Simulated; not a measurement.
# TaTi: a closer look at a trial structure, part 2 of 3

This session takes a relaxed cell of TaTi and sets out to compute bands, density of states and charges, tighten the relaxation, compute its phonons and see how the gap depends on the level of theory.

DFT PBE, scalar-relativistic, plane waves, PAW.

**3. A stricter relaxation, on the response runs' mesh and smearing**

Contents of input.yaml:

```yaml
crystal:
  lattice:
    - [1.4465321, -2.5604191, 0.0]
    - [1.4465321, 2.5604191, 0.0]
    - [0.0, 0.0, 9.6245374]
  atoms:
    - { symbol: Ti, position: [0.5, 0.5, 0.25] }
    - { symbol: Ti, position: [0.5, 0.5, 0.75] }
    - { symbol: Ta, position: [0.0, 0.5, 0.0] }
    - { symbol: Ta, position: [0.5, 0.0, 0.5] }
basis:
  ecutwfc: 420
kpoints:
  mp_grid: { grid: [18, 18, 6] }
hamiltonian:
  xc: pbe
scf:
  occupations: { method: fermi_dirac, width: 0.15 }
output:
  forces: true
  stress: true
  eigenvalues: true
relax:
  adjacent_minimum: "off"
  f_tol: 0.001
  max_steps: 60
  cell: { stress_tol: 0.01 }
```

Run with:

```sh
> dft run input.yaml --threads 1 --pin off --max-ram 3072MiB --backend cpu --events-out ev --progress --plain --runs-dir out
```

The log of the run:

```text
Warning: RAYON_NUM_THREADS=1 ignored (pool sized by the plan → 1); use --threads N
band count auto-derived: 31 (N_el = 50.0; filled up to band 25; 30 by the electrons, moments and atoms)
Engine: dft, aarch64-unknown-linux-gnu
Pseudopotentials: kind: paw
Pseudopotential: Ti, paw, valence charge 12, recommended cutoff 420 eV (normal), Ti.paw
Pseudopotential: Ta, paw, valence charge 13, recommended cutoff 420 eV (normal), Ta.paw
Functional definition: PBE
  parameter kappa = 0.804
  parameter beta = 0.06672455060314922
  exchange = pbe_x(kappa = kappa, mu = beta*pi^2/3)
  correlation = pbe_c(beta = beta)
Crystal: 4 atoms, lattice volume = 71.293 Å³
Basis set: ecut = 420 eV, 1389 PW (Γ), exchange–correlation on 40×40×144 points (8 copies of the dense FFT grid, shifted against one another)
Bands: 31, of which v1, the nominal top of the filled ones, is band 25 counted from 1 (24 counted from 0)
Symmetry: 8 space group operations
Space group: Cccm (ITA 66), of the structure as read, at distance tolerance 4.1e-5 Å
k-points: 364 of 1944
Non-local potential: Ti, projectors of the file, l = 0: 3, l = 1: 2, l = 2: 3, l = 3: 1
Non-local potential: Ta, projectors of the file, l = 0: 3, l = 1: 2, l = 2: 2, l = 3: 1
PAW form: soft (Blöchl's): semilocal exchange-correlation on the pseudo side does not see the compensation charge
PAW one-centre angular grid: Ti, 590 points (default); XC on 64 Gauss nodes
PAW one-centre angular grid: Ta, 590 points (default); XC on 64 Gauss nodes
Initial density: superposition of atomic densities (neutral atoms: chi_scale 0, normalization atom), corrected by the library's trained network
Initial wavefunctions: pseudopotential atomic-orbital guess
Functional: x = pbe(κ = 0.804, μ = 0.2195149727645171), c = pbe(β = 0.06672455060314922)
SCF iter   1: F=—  HF=-24863.719224 eV  |F-HF|=—  |Δ(HF+E_count)|=         —  Δρ=5.22e-3  dr2=1.57e-2  ethr=1.77e-3  ⟨swp⟩=4.0  Hψ=44066  notcnv=0
preconditioner: auto → Kerker (q_TF=auto, 2.572 Å⁻¹)  [metal: Δε(μ)=0.001 eV  Ē_g=3.320 eV  σ=0.150 eV  W_gap=0.00  n_scr=16 (ndim 8)  ℏωp=18.7 eV  f_vac=0.000  D(μ)=5.47/eV (n_scr^D=64)]
SCF iter   2: F=—  HF=-24863.717490 eV  |F-HF|=—  |Δ(HF+E_count)|=   1.73e-3  Δρ=2.93e-3  dr2=5.04e-3  ethr=3.15e-5  ⟨swp⟩=1.1  Hψ=14235  notcnv=0
SCF iter   3: F=—  HF=-24863.716711 eV  |F-HF|=—  |Δ(HF+E_count)|=   7.79e-4  Δρ=4.41e-4  dr2=1.46e-4  ethr=1.01e-5  ⟨swp⟩=2.0  Hψ=14181  notcnv=0
SCF iter   4: F=—  HF=-24863.716690 eV  |F-HF|=—  |Δ(HF+E_count)|=   2.10e-5  Δρ=1.08e-4  dr2=4.61e-6  ethr=2.92e-7  ⟨swp⟩=2.0  Hψ=14331  notcnv=0
SCF iter   5: F=—  HF=-24863.716686 eV  |F-HF|=—  |Δ(HF+E_count)|=   3.98e-6  Δρ=1.55e-5  dr2=1.41e-7  ethr=9.22e-9  ⟨swp⟩=2.4  Hψ=17062  notcnv=0
SCF iter   6: F=-24863.716686 eV  HF=-24863.716686 eV  |F-HF|=4.18e-9  |Δ(HF+E_count)|=   2.28e-8  Δρ=3.74e-6  dr2=8.94e-9  ethr=2.00e-10  ⟨swp⟩=5.3  Hψ=38817  notcnv=0
SCF 1 converged in 6 iterations: F = -24863.716686 eV  dr2 = 8.94e-9
relax step   1: F+E_penalty+E_count = -24863.71668597 eV  Δ(F+E_penalty+E_count) = +0.000e0 eV  max|allowed force component| = 2.776e-17 eV/Å  Δτ_max = 0.0000 Å  P = +0.706 GPa  Ω = 71.293 Å³  (6 SCF iters, dr2 threshold 1.00e-7 eV, accepted)
Crystal: 4 atoms, lattice volume = 72.349 Å³
Basis set: ecut = 420 eV, 1393 PW (Γ), exchange–correlation on 40×40×144 points (8 copies of the dense FFT grid, shifted against one another)
Initial density: handed on by an earlier stage of this run
Initial wavefunctions: those handed on with the density
iter 1 solved again at ethr=1.45e-6 eV; its pass at ethr=3.10e-3 eV (dr2=7.24e-4 eV) is discarded
SCF iter   1: F=—  HF=-24863.715695 eV  |F-HF|=—  |Δ(HF+E_count)|=         —  Δρ=1.21e-3  dr2=6.91e-4  ethr=1.45e-6  ⟨swp⟩=2.1  Hψ=68376  notcnv=0
preconditioner: auto → Kerker (q_TF=auto, 2.565 Å⁻¹)  [metal: Δε(μ)=0.001 eV  Ē_g=3.288 eV  σ=0.150 eV  W_gap=0.00  n_scr=16 (ndim 8)  ℏωp=18.5 eV  f_vac=0.000  D(μ)=5.68/eV (n_scr^D=64)]
SCF iter   2: F=—  HF=-24863.715635 eV  |F-HF|=—  |Δ(HF+E_count)|=   5.95e-5  Δρ=7.03e-4  dr2=2.30e-4  ethr=1.38e-6  ⟨swp⟩=1.0  Hψ=11284  notcnv=0
SCF iter   3: F=—  HF=-24863.715594 eV  |F-HF|=—  |Δ(HF+E_count)|=   4.08e-5  Δρ=8.15e-5  dr2=3.80e-6  ethr=4.60e-7  ⟨swp⟩=2.0  Hψ=14177  notcnv=0
iter 4 did not close the SCF: its close was put off for the readings that it lacked (scf_convergence_deferred on its scf_iter line)
SCF iter   4: F=-24863.715594 eV  HF=-24863.715594 eV  |F-HF|=3.66e-8  |Δ(HF+E_count)|=   2.81e-8  Δρ=2.10e-5  dr2=2.61e-7  ethr=7.61e-9  ⟨swp⟩=2.5  Hψ=19186  notcnv=0
iter 5 did not close the SCF: its close was put off for the readings that it lacked (scf_convergence_deferred on its scf_iter line)
SCF iter   5: F=-24863.715594 eV  HF=-24863.715594 eV  |F-HF|=8.66e-10  |Δ(HF+E_count)|=   1.42e-8  Δρ=3.36e-6  dr2=5.40e-9  ethr=5.23e-10  ⟨swp⟩=1.2  Hψ=12061  notcnv=0
SCF iter   6: F=-24863.715594 eV  HF=-24863.715594 eV  |F-HF|=4.51e-10  |Δ(HF+E_count)|=  2.00e-10  Δρ=9.55e-7  dr2=6.89e-10  ethr=1.08e-11  ⟨swp⟩=1.3  Hψ=33534  notcnv=0
SCF 2 converged in 6 iterations: F = -24863.715594 eV  dr2 = 6.89e-10
relax step   2: F+E_penalty+E_count = -24863.71559426 eV  Δ(F+E_penalty+E_count) = +1.092e-3 eV  max|allowed force component| = 2.776e-17 eV/Å  Δτ_max = 0.0000 Å  P = -1.457 GPa  Ω = 72.349 Å³  energy of the carried Pulay correction = -2.411e-4 eV  (6 SCF iters, dr2 threshold 4.00e-7 eV, rejected (line search))
Crystal: 4 atoms, lattice volume = 71.639 Å³
Basis set: ecut = 420 eV, 1377 PW (Γ), exchange–correlation on 40×40×144 points (8 copies of the dense FFT grid, shifted against one another)
iter 1 solved again at ethr=3.29e-7 eV; its pass at ethr=3.10e-3 eV (dr2=1.65e-4 eV) is discarded
SCF iter   1: F=—  HF=-24863.719102 eV  |F-HF|=—  |Δ(HF+E_count)|=         —  Δρ=5.29e-4  dr2=1.66e-4  ethr=3.29e-7  ⟨swp⟩=2.6  Hψ=67821  notcnv=0
preconditioner: auto → Kerker (q_TF=auto, 2.570 Å⁻¹)  [metal: Δε(μ)=0.003 eV  Ē_g=3.320 eV  σ=0.150 eV  W_gap=0.00  n_scr=16 (ndim 8)  ℏωp=18.6 eV  f_vac=0.000  D(μ)=5.56/eV (n_scr^D=64)]
SCF iter   2: F=—  HF=-24863.719101 eV  |F-HF|=—  |Δ(HF+E_count)|=   9.75e-7  Δρ=2.98e-4  dr2=4.21e-5  ethr=3.29e-7  ⟨swp⟩=1.1  Hψ=11311  notcnv=0
SCF iter   3: F=—  HF=-24863.719092 eV  |F-HF|=—  |Δ(HF+E_count)|=   9.41e-6  Δρ=4.75e-5  dr2=1.35e-6  ethr=8.43e-8  ⟨swp⟩=2.0  Hψ=14100  notcnv=0
SCF iter   4: F=—  HF=-24863.719091 eV  |F-HF|=—  |Δ(HF+E_count)|=   1.23e-6  Δρ=9.72e-6  dr2=5.85e-8  ethr=2.71e-9  ⟨swp⟩=2.5  Hψ=17093  notcnv=0
SCF iter   5: F=—  HF=-24863.719091 eV  |F-HF|=—  |Δ(HF+E_count)|=   2.13e-9  Δρ=2.18e-6  dr2=2.79e-9  ethr=1.17e-10  ⟨swp⟩=2.2  Hψ=16666  notcnv=0
SCF iter   6: F=—  HF=-24863.719091 eV  |F-HF|=—  |Δ(HF+E_count)|=  2.51e-10  Δρ=4.61e-7  dr2=1.59e-10  ethr=5.57e-12  ⟨swp⟩=2.0  Hψ=18417  notcnv=0
SCF iter   7: F=—  HF=-24863.719091 eV  |F-HF|=—  |Δ(HF+E_count)|=  1.82e-11  Δρ=7.91e-8  dr2=3.46e-12  ethr=1.00e-12  ⟨swp⟩=1.0  Hψ=11292  notcnv=0
SCF iter   8: F=-24863.719091 eV  HF=-24863.719091 eV  |F-HF|=1.46e-11  |Δ(HF+E_count)|=  1.82e-11  Δρ=1.30e-8  dr2=1.01e-13  ethr=1.00e-12  ⟨swp⟩=5.0  Hψ=43348  notcnv=0
SCF 3 converged in 8 iterations: F = -24863.719091 eV  dr2 = 1.01e-13
relax step   3: F+E_penalty+E_count = -24863.71909078 eV  Δ(F+E_penalty+E_count) = -2.405e-3 eV  max|allowed force component| = 7.720e-17 eV/Å  Δτ_max = 0.0000 Å  P = -0.028 GPa  Ω = 71.639 Å³  energy of the carried Pulay correction = -8.031e-5 eV  (8 SCF iters, accepted)
Crystal: 4 atoms, lattice volume = 71.644 Å³
Basis set: ecut = 420 eV, 1381 PW (Γ), exchange–correlation on 40×40×144 points (8 copies of the dense FFT grid, shifted against one another)
iter 1 solved again at ethr=5.77e-8 eV; its pass at ethr=3.10e-3 eV (dr2=2.88e-5 eV) is discarded
SCF iter   1: F=—  HF=-24863.719284 eV  |F-HF|=—  |Δ(HF+E_count)|=         —  Δρ=2.93e-4  dr2=4.80e-5  ethr=5.77e-8  ⟨swp⟩=3.1  Hψ=61785  notcnv=0
preconditioner: auto → Kerker (q_TF=auto, 2.570 Å⁻¹)  [metal: Δε(μ)=0.001 eV  Ē_g=3.319 eV  σ=0.150 eV  W_gap=0.00  n_scr=16 (ndim 8)  ℏωp=18.6 eV  f_vac=0.000  D(μ)=5.59/eV (n_scr^D=64)]
SCF iter   2: F=—  HF=-24863.719268 eV  |F-HF|=—  |Δ(HF+E_count)|=   1.62e-5  Δρ=1.65e-4  dr2=1.46e-5  ethr=5.77e-8  ⟨swp⟩=1.3  Hψ=11490  notcnv=0
SCF iter   3: F=—  HF=-24863.719265 eV  |F-HF|=—  |Δ(HF+E_count)|=   3.36e-6  Δρ=2.04e-5  dr2=2.55e-7  ethr=2.93e-8  ⟨swp⟩=2.1  Hψ=14281  notcnv=0
iter 4 did not close the SCF: its close was put off for the readings that it lacked (scf_convergence_deferred on its scf_iter line)
SCF iter   4: F=-24863.719264 eV  HF=-24863.719264 eV  |F-HF|=2.59e-9  |Δ(HF+E_count)|=   3.13e-8  Δρ=4.66e-6  dr2=1.12e-8  ethr=5.11e-10  ⟨swp⟩=2.3  Hψ=16410  notcnv=0
iter 5 did not close the SCF: its close was put off for the readings that it lacked (scf_convergence_deferred on its scf_iter line)
SCF iter   5: F=-24863.719264 eV  HF=-24863.719264 eV  |F-HF|=3.46e-10  |Δ(HF+E_count)|=  4.00e-10  Δρ=9.30e-7  dr2=5.69e-10  ethr=2.24e-11  ⟨swp⟩=2.6  Hψ=19630  notcnv=0
SCF iter   6: F=-24863.719264 eV  HF=-24863.719264 eV  |F-HF|=0.00e0  |Δ(HF+E_count)|=  6.55e-11  Δρ=1.93e-7  dr2=1.62e-11  ethr=1.14e-12  ⟨swp⟩=1.0  Hψ=31852  notcnv=0
SCF 4 converged in 6 iterations: F = -24863.719264 eV  dr2 = 1.62e-11
relax step   4: F+E_penalty+E_count = -24863.71926447 eV  Δ(F+E_penalty+E_count) = -1.737e-4 eV  max|allowed force component| = 2.776e-17 eV/Å  Δτ_max = 0.0000 Å  P = -0.044 GPa  Ω = 71.644 Å³  energy of the carried Pulay correction = -8.226e-5 eV  (6 SCF iters, dr2 threshold 1.55e-7 eV, accepted)
Crystal: 4 atoms, lattice volume = 71.622 Å³
iter 1 solved again at ethr=3.61e-9 eV; its pass at ethr=3.10e-3 eV (dr2=1.81e-6 eV) is discarded
SCF iter   1: F=—  HF=-24863.719287 eV  |F-HF|=—  |Δ(HF+E_count)|=         —  Δρ=6.30e-5  dr2=2.96e-6  ethr=3.61e-9  ⟨swp⟩=2.9  Hψ=59857  notcnv=0
preconditioner: auto → Kerker (q_TF=auto, 2.570 Å⁻¹)  [metal: Δε(μ)=0.000 eV  Ē_g=3.320 eV  σ=0.150 eV  W_gap=0.00  n_scr=16 (ndim 8)  ℏωp=18.6 eV  f_vac=0.000  D(μ)=5.59/eV (n_scr^D=64)]
SCF iter   2: F=—  HF=-24863.719278 eV  |F-HF|=—  |Δ(HF+E_count)|=   9.17e-6  Δρ=3.40e-5  dr2=7.65e-7  ethr=3.61e-9  ⟨swp⟩=1.5  Hψ=11565  notcnv=0
SCF iter   3: F=—  HF=-24863.719278 eV  |F-HF|=—  |Δ(HF+E_count)|=   1.87e-7  Δρ=5.38e-6  dr2=2.02e-8  ethr=1.53e-9  ⟨swp⟩=2.2  Hψ=13727  notcnv=0
iter 4 did not close the SCF: its close was put off for the readings that it lacked (scf_convergence_deferred on its scf_iter line)
SCF iter   4: F=-24863.719278 eV  HF=-24863.719278 eV  |F-HF|=1.86e-10  |Δ(HF+E_count)|=   4.61e-9  Δρ=1.11e-6  dr2=6.86e-10  ethr=4.04e-11  ⟨swp⟩=2.1  Hψ=14466  notcnv=0
iter 5 did not close the SCF: its close was put off for the readings that it lacked (scf_convergence_deferred on its scf_iter line)
SCF iter   5: F=-24863.719278 eV  HF=-24863.719278 eV  |F-HF|=2.91e-11  |Δ(HF+E_count)|=  4.00e-11  Δρ=2.86e-7  dr2=4.32e-11  ethr=1.37e-12  ⟨swp⟩=2.2  Hψ=17986  notcnv=0
SCF iter   6: F=-24863.719278 eV  HF=-24863.719278 eV  |F-HF|=1.46e-11  |Δ(HF+E_count)|=  7.28e-12  Δρ=4.37e-8  dr2=9.50e-13  ethr=1.00e-12  ⟨swp⟩=1.1  Hψ=24517  notcnv=0
SCF 5 converged in 6 iterations: F = -24863.719278 eV  dr2 = 9.50e-13
relax step   5: F+E_penalty+E_count = -24863.71927789 eV  Δ(F+E_penalty+E_count) = -1.342e-5 eV  max|allowed force component| = 2.776e-17 eV/Å  Δτ_max = 0.0000 Å  P = +0.002 GPa  Ω = 71.622 Å³  energy of the carried Pulay correction = -7.726e-5 eV  (6 SCF iters, dr2 threshold 1.87e-8 eV, accepted)
Initial wavefunctions: pseudopotential atomic-orbital guess (no wavefunctions were taken with the density)
iter 1 solved again at ethr=2.52e-8 eV; its pass at ethr=3.10e-3 eV (dr2=1.26e-5 eV) is discarded
SCF iter   1: F=—  HF=-24863.719364 eV  |F-HF|=—  |Δ(HF+E_count)|=         —  Δρ=7.90e-5  dr2=1.05e-7  ethr=2.52e-8  ⟨swp⟩=3.3  Hψ=74538  notcnv=0
SCF iter   2: F=—  HF=-24863.719361 eV  |F-HF|=—  |Δ(HF+E_count)|=   3.47e-6  Δρ=4.01e-5  dr2=2.72e-8  ethr=2.10e-10  ⟨swp⟩=2.2  Hψ=16762  notcnv=0
SCF iter   3: F=—  HF=-24863.719363 eV  |F-HF|=—  |Δ(HF+E_count)|=   2.45e-6  Δρ=4.28e-7  dr2=4.22e-11  ethr=5.45e-11  ⟨swp⟩=1.0  Hψ=11421  notcnv=0
SCF iter   4: F=—  HF=-24863.719363 eV  |F-HF|=—  |Δ(HF+E_count)|=  1.09e-11  Δρ=1.41e-7  dr2=7.70e-12  ethr=1.00e-12  ⟨swp⟩=1.8  Hψ=13432  notcnv=0
iter 5 did not close the SCF: its close was put off for the readings that it lacked (scf_convergence_deferred on its scf_iter line)
SCF iter   5: F=-24863.719363 eV  HF=-24863.719363 eV  |F-HF|=1.09e-11  |Δ(HF+E_count)|=  7.28e-12  Δρ=3.74e-8  dr2=5.01e-13  ethr=1.00e-12  ⟨swp⟩=1.0  Hψ=11284  notcnv=0
iter 6 did not close the SCF: its close was put off for the readings that it lacked (scf_convergence_deferred on its scf_iter line)
SCF iter   6: F=-24863.719363 eV  HF=-24863.719363 eV  |F-HF|=3.64e-12  |Δ(HF+E_count)|=    0.00e0  Δρ=7.67e-9  dr2=3.45e-14  ethr=1.00e-12  ⟨swp⟩=1.0  Hψ=11284  notcnv=0
iter 7 did not close the SCF: its close was put off for the readings that it lacked (scf_convergence_deferred on its scf_iter line)
SCF iter   7: F=-24863.719363 eV  HF=-24863.719363 eV  |F-HF|=7.28e-12  |Δ(HF+E_count)|=  3.64e-12  Δρ=2.28e-9  dr2=2.87e-15  ethr=1.00e-12  ⟨swp⟩=1.0  Hψ=11284  notcnv=0
iter 8 did not close the SCF: its close was put off for the readings that it lacked (scf_convergence_deferred on its scf_iter line)
SCF iter   8: F=-24863.719363 eV  HF=-24863.719363 eV  |F-HF|=1.46e-11  |Δ(HF+E_count)|=    0.00e0  Δρ=3.61e-10  dr2=6.91e-17  ethr=1.00e-12  ⟨swp⟩=1.0  Hψ=11284  notcnv=0
SCF iter   9: F=-24863.719363 eV  HF=-24863.719363 eV  |F-HF|=1.09e-11  |Δ(HF+E_count)|=  1.09e-11  Δρ=1.18e-10  dr2=1.11e-17  ethr=1.00e-12  ⟨swp⟩=1.6  Hψ=24758  notcnv=0
SCF 6 converged in 9 iterations: F = -24863.719363 eV  dr2 = 1.11e-17
relax step   6: F+E_penalty+E_count = -24863.71936308 eV  Δ(F+E_penalty+E_count) = -8.518e-5 eV  max|allowed force component| = 2.367e-30 eV/Å  Δτ_max = 0.0000 Å  P = +0.003 GPa  Ω = 71.622 Å³  stress off target by 5.26e-3 GPa  SCF on the basis re-selected at this cell (its energy is not comparable with the rows above)  (9 SCF iters)
basis re-selected at this cell: Δ(F+E_penalty+E_count) = -8.518e-5 eV, ΔP = +0.001 GPa vs the last step (what re-selecting the basis moved, of the pressure what is left beyond the Pulay correction that the steps carried, after the strain that the cell walked since its last selection, with what the two solves' SCF thresholds leave and, on support functions, any second-order correction that the steps lacked; it is no measure of the basis error at this ecutwfc). This SCF's stress stands 5.26e-3 GPa from its target on what of the cell is left free (relax.cell.stress_tol is 1.00e-2 GPa) and its largest allowed force component is 2.37e-30 eV/Å (relax.f_tol is 1.00e-3 eV/Å): within both
SCF converged after 9 iterations
Free energy (F): -24863.719363 eV
Harris-Foulkes:  -24863.719363 eV  (|F-HF|=1.09e-11)
Internal energy: -24863.307179 eV  (E = F + TS)
E sigma→0 (E₀):  -24863.513271 eV
Entropy (-TS):   -0.412184 eV (-103.046 meV/atom)
Fermi energy:    15.818125 eV
--- Per-component energies (eV) ---
  E_band       = -535.062273
  E_kinetic    = 1276.219782
  E_local      = -2763.627231  (includes V_loc(G=0)·N_el)
  E_nonlocal   = 46.058197
  E_hartree    = 1062.533342
  E_xc         = -631.363714
  E_vxc        = -651.364102  (∫ρ·V_xc dr)
  E_paw        = -18888.308062  (= ΣΔE_a)
  E_vpaw       = -567.416148  (= ΣTr[D̂ρ^β])
  E_aug_tail   = 0.000545  (compensation charges beyond the density's cutoff)
  E_ewald      = -4964.820039
  E_smearing   = -0.412184  (= −TS)
  E_closure    = 0.000000  (closes the sum)
  Σ components = -24863.719363   (vs F -24863.719363, Δ=0.00e0)
--- Forces (eV/Å), atoms counted from 1 ---
  atom   1  Ti     0.00000000     0.00000000     0.00000000
  atom   2  Ti     0.00000000     0.00000000     0.00000000
  atom   3  Ta    -0.00000000     0.00000000     0.00000000
  atom   4  Ta     0.00000000     0.00000000     0.00000000
  max |Σ_I F_I| component: 3.16e-30 eV/Å
--- Stress (GPa, compression-positive) ---
       -0.001580       0.000000       0.000000
        0.000000       0.005256       0.000000
        0.000000       0.000000       0.004747
  P = ⅓ Tr σ = 0.0028 GPa (0.028 kbar)
--- Band table (eV; the first three rows and the last of 364) ---
  k-point 0: bands = ["-51.4410", "-51.4409", "-40.6516", "-40.6506", "-18.2145", "-18.0533", "-17.5511", "-17.5457", "-17.4489", "-17.4468", "-16.9248", "-16.7371", "-16.6789", "-16.6654", "-16.6485", "-16.6438", "8.6799", "9.8393", "11.6790", "12.3861", "15.0662", "15.7476", "15.9901", "16.2800", "16.4838", "16.5871", "16.8617", "17.2437", "17.2748", "17.3026", "17.5165"]
  k-point 1: bands = ["-51.4410", "-51.4409", "-40.6516", "-40.6507", "-18.2050", "-18.0657", "-17.5508", "-17.5461", "-17.4488", "-17.4469", "-16.9106", "-16.7484", "-16.6780", "-16.6664", "-16.6480", "-16.6440", "8.7351", "9.7175", "11.7800", "12.3674", "15.1365", "15.7450", "15.9491", "16.2583", "16.4983", "16.5035", "16.8877", "17.2561", "17.3087", "17.3616", "17.4814"]
  k-point 2: bands = ["-51.4410", "-51.4409", "-40.6514", "-40.6509", "-18.1782", "-18.0981", "-17.5498", "-17.5471", "-17.4484", "-17.4474", "-16.8733", "-16.7801", "-16.6757", "-16.6691", "-16.6470", "-16.6447", "8.8955", "9.4422", "11.9892", "12.3041", "15.3408", "15.7315", "15.8842", "16.0989", "16.3969", "16.4715", "17.0147", "17.3242", "17.3733", "17.4069", "17.4881"]
  k-point 363: bands = ["-51.3739", "-51.3739", "-40.5835", "-40.5835", "-18.4345", "-18.4345", "-17.9777", "-17.9777", "-17.6418", "-17.6418", "-17.0773", "-17.0773", "-16.8153", "-16.8153", "-16.7360", "-16.7360", "12.2362", "12.2362", "12.9121", "12.9121", "14.3702", "14.3702", "14.7913", "14.7913", "16.3707", "16.3707", "16.6220", "16.6220", "18.2914", "18.2914", "19.3560"]
--- Relaxed structure (5 steps of the walk, 4 accepted, 1 SCFs on fresh bases) ---
  F+E_penalty+E_count = -24863.71936308 eV   max|allowed force component| = 2.367e-30 eV/Å   (the final SCF, on the basis selected at the relaxed cell)
  cell:  # Å, volume = 71.6219 Å³
    - [1.4390559184762282, -2.5816297754958084, 0.0]
    - [1.4390559184762282, 2.5816297754958084, 0.0]
    - [0.0, 0.0, 9.639268487928465]
  atoms:
    - { symbol: Ti, position: [0.5, 0.5, 0.25] }
    - { symbol: Ti, position: [0.5, 0.5, 0.75] }
    - { symbol: Ta, position: [0.0, 0.5, 0.0] }
    - { symbol: Ta, position: [0.5, 0.0, 0.5] }
```

Run time: 4.7 min. Hardware: 1 thread of Arm Neoverse V2, shared host; peak memory 0.82 GiB.

The steps of the relaxation:

| step | E - E(step 1) (eV/cell) | largest force component (eV/Å) | pressure (GPa) | volume (Å³) |
| --- | --- | --- | --- | --- |
| 1 | 0.0000 | 0.0000 | 0.71 | 71.29 |
| 2 | 0.0011 | 0.0000 | -1.46 | 72.35 |
| 3 | -0.0024 | 0.0000 | -0.03 | 71.64 |
| 4 | -0.0026 | 0.0000 | -0.04 | 71.64 |
| 5 | -0.0026 | 0.0000 | 0.00 | 71.62 |
| 6 | -0.0027 | 0.0000 | 0.00 | 71.62 |

Step 1 is the start. Step 6 repeats the geometry before it on a plane-wave basis chosen anew for that cell, so its energy need not be comparable with the rows above. Step 2 was tried and not accepted.

Lengths and angles in the start's conventional setting:

|  | before | after | change |
| --- | --- | --- | --- |
| a (Å) | 2.893 | 2.878 | -0.5 % |
| b (Å) | 5.121 | 5.163 | +0.8 % |
| c (Å) | 9.625 | 9.639 | +0.2 % |
| volume (Å³/atom) | 17.82 | 17.91 | +0.5 % |
| shortest distance (Å) | 2.820 | 2.827 | +0.2 % |
| space group (0.01 Å) | Cccm | Cccm | same |

The run keeps the 8 symmetry operations of the start, so it could not have lowered the symmetry.

**4. Variant: hubbard.sites [{species: Ti, l: d, u_eff: 4.0}], hubbard.double_counting amf**

Contents of input.yaml:

```yaml
crystal:
  lattice:
    - [1.4390559185, -2.5816297755, 0.0]
    - [1.4390559185, 2.5816297755, 0.0]
    - [0.0, 0.0, 9.6392684879]
  atoms:
    - { symbol: Ti, position: [0.5, 0.5, 0.25] }
    - { symbol: Ti, position: [0.5, 0.5, 0.75] }
    - { symbol: Ta, position: [0.0, 0.5, 0.0] }
    - { symbol: Ta, position: [0.5, 0.0, 0.5] }
basis:
  ecutwfc: 420
kpoints:
  mp_grid: { grid: [18, 18, 6] }
hamiltonian:
  xc: pbe
  hubbard: { sites: [{ species: Ti, l: d, u_eff: 4.0 }], double_counting: amf }
scf:
  occupations: { method: fermi_dirac, width: 0.15 }
output:
  forces: true
  eigenvalues: true
  stress: true
```

Run with:

```sh
> dft run input.yaml --threads 1 --pin off --max-ram 3072MiB --backend cpu --events-out ev --progress --plain --runs-dir out
```

The log of the run, cut to the lines that bear on the results:

```text
Warning: RAYON_NUM_THREADS=1 ignored (pool sized by the plan → 1); use --threads N
Ti: projections on atomic orbitals take those of the free atom [Ne] 3s2 3p6 3d2 4s2, of charge +0.00 (hamiltonian.pseudopotentials.projection_atoms); the dataset's partial waves leave at most 4.1e-7 of an orbital's norm unspanned inside its sphere
[...]
  atom   1  Ti     0.00000000     0.00000000    -0.00000000
  atom   2  Ti     0.00000000     0.00000000     0.00000000
  atom   3  Ta     0.00000000     0.00000000     0.00000000
  atom   4  Ta    -0.00000000     0.00000000     0.00000000
[...]
--- Stress (GPa, compression-positive) ---
        1.271217       0.000000       0.000000
        0.000000      -0.235847       0.000000
        0.000000       0.000000       0.707465
  P = ⅓ Tr σ = 0.5809 GPa (5.809 kbar)
--- Band table (eV; the first three rows and the last of 364) ---
[...]
Occupation matrices written to <dir>
```

It took 74 s on 1 thread of Arm Neoverse V2, shared host; peak memory 1.4 GiB.

```tsv
run	ending	energy change	pressure (GPa)	gap (eV)	force (eV/Å)	cycles	time
step 3	converged	0	0.0	0.00	0.00	41	4.7 min
variant	converged	-20.2 meV/atom (Hubbard term changed: no physical gain or loss)	0.6	0.00	0.00	10	74 s
```

Changing the Hubbard U and double counting of the Hubbard term moves the energy by -20.2 meV/atom, and the pressure goes from 0.0 to 0.6 GPa. The U term adds an energy of its own, so the shift says nothing about which run is better.

(Continued in part 3 of 3.)
